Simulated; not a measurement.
# Ho3F2: a trial structure relaxed, part 4 of 4

Aim: relax a trial structure of Ho3F2 and see where it ends.

DFT PBE, scalar-relativistic, plane waves, PAW; 4f electrons in the core of a trivalent norm-conserving potential. The steps go on from the part before.

## (5) Changing settings: dr2_threshold 1.0e-11

The input, input.yaml:

```yaml
crystal:
  lattice:
    - [3.7956726354, 0.0, 0.0]
    - [-1.8978363177, 3.2871489267, 0.0]
    - [0.0, 0.0, 9.0582738243]
  atoms:
    - { symbol: Ho, position: [0.0, 0.0, 0.0] }
    - { symbol: Ho, position: [0.3333333333, 0.6666666667, 0.6580719451] }
    - { symbol: Ho, position: [0.6666666667, 0.3333333333, 0.3419280549] }
    - { symbol: F, position: [0.3333333333, 0.6666666667, 0.9293107115] }
    - { symbol: F, position: [0.6666666667, 0.3333333333, 0.0706892885] }
basis:
  ecutwfc: 690
kpoints:
  mp_grid: { grid: [12, 12, 4] }
hamiltonian:
  xc: pbe
  pseudopotentials:
    kind: paw
    paw: { Ho: "pseudopotentials/pbe/nc/lanthanide_3plus/Ho.nc.paw" }
scf:
  occupations: { method: gaussian, width: 0.1 }
  convergence: { dr2_threshold: 1.0e-11 }
output:
  forces: true
  eigenvalues: true
  stress: true
```

Started as:

```bash
> dft run input.yaml --threads 1 --pin off --max-ram 2560MiB --backend cpu --events-out ev --progress --plain --runs-dir out
```

The program printed (excerpt; [...] marks lines left out):

```text
Warning: RAYON_NUM_THREADS=1 ignored (pool sized by the plan → 1); use --threads N
Ho: read from a norm-conserving record beside PAW files; such a site has no one-centre terms, and under a hybrid no exact exchange with its core (scaled_semilocal), whatever hamiltonian.pseudopotentials.frozen_core_exchange says
[...]
Pseudopotentials: kind: paw
Pseudopotential: Ho, nc, valence charge 11, recommended cutoff 680.284656 eV (normal), <dir>
[...]
  atom   2  Ho     0.00000000     0.00000000     0.00074057
  atom   3  Ho    -0.00000000    -0.00000000    -0.00074057
  atom   4  F      0.00000000     0.00000000     0.00368749
  atom   5  F     -0.00000000    -0.00000000    -0.00368749
[...]
--- Stress (GPa, compression-positive) ---
       -0.018979      -0.000000      -0.000000
       -0.000000      -0.018979      -0.000000
        0.000000      -0.000000      -0.036587
  P = ⅓ Tr σ = -0.0248 GPa (-0.248 kbar)
--- Band table (eV; the first three rows and the last of 69) ---
[...]
```

Wall time 41 s (1 thread of Arm Neoverse V2, shared host); peak memory 0.58 GiB.

```tsv
run	ending	energy change	pressure (GPa)	gap (eV)	force (eV/Å)	cycles	time
step 4	converged	0	0.0	0.00	0.00	-	2.4 min
variant	converged	0.0 meV/atom	0.0	0.00	0.00	16	41 s
```

The changed convergence setting doesn't alter the result here (within 0.5 meV/atom).

## (6) Results

This closing draws on all 4 parts. Changes of volume or cell count from the first structure of part 1.

| quantity | value |
| --- | --- |
| symmetry at the end (tolerance 0.05 Å) | space group P-3m1 (No. 164) |
| conventional cell | a = 3.796 Å, b = 3.796 Å, c = 9.058 Å, α = 90.00°, β = 90.00°, γ = 120.00° |
| volume | 22.60 Å³/atom |
| energy over the elements (uncorrected; H, N, O, F and Cl as molecules) | -1.99 eV/atom |
| gap on the mesh | none (metal) |

The space group P-3m1 (No. 164) is kept, and the volume per atom grows by 26.6 % from the first guess. A negative formation energy is needed for stability but isn't enough; other structures and compounds were not set against it here. No finished test with a distortion of lower symmetry is shown, so the end may be a saddle point. Spin-orbit coupling is left out for Ho. The final runs have no spin polarisation, so a magnetic state may lie lower. The lanthanide's 4f electrons sit in the core of its potential, so it is trivalent by construction and shows no f bands or moments.

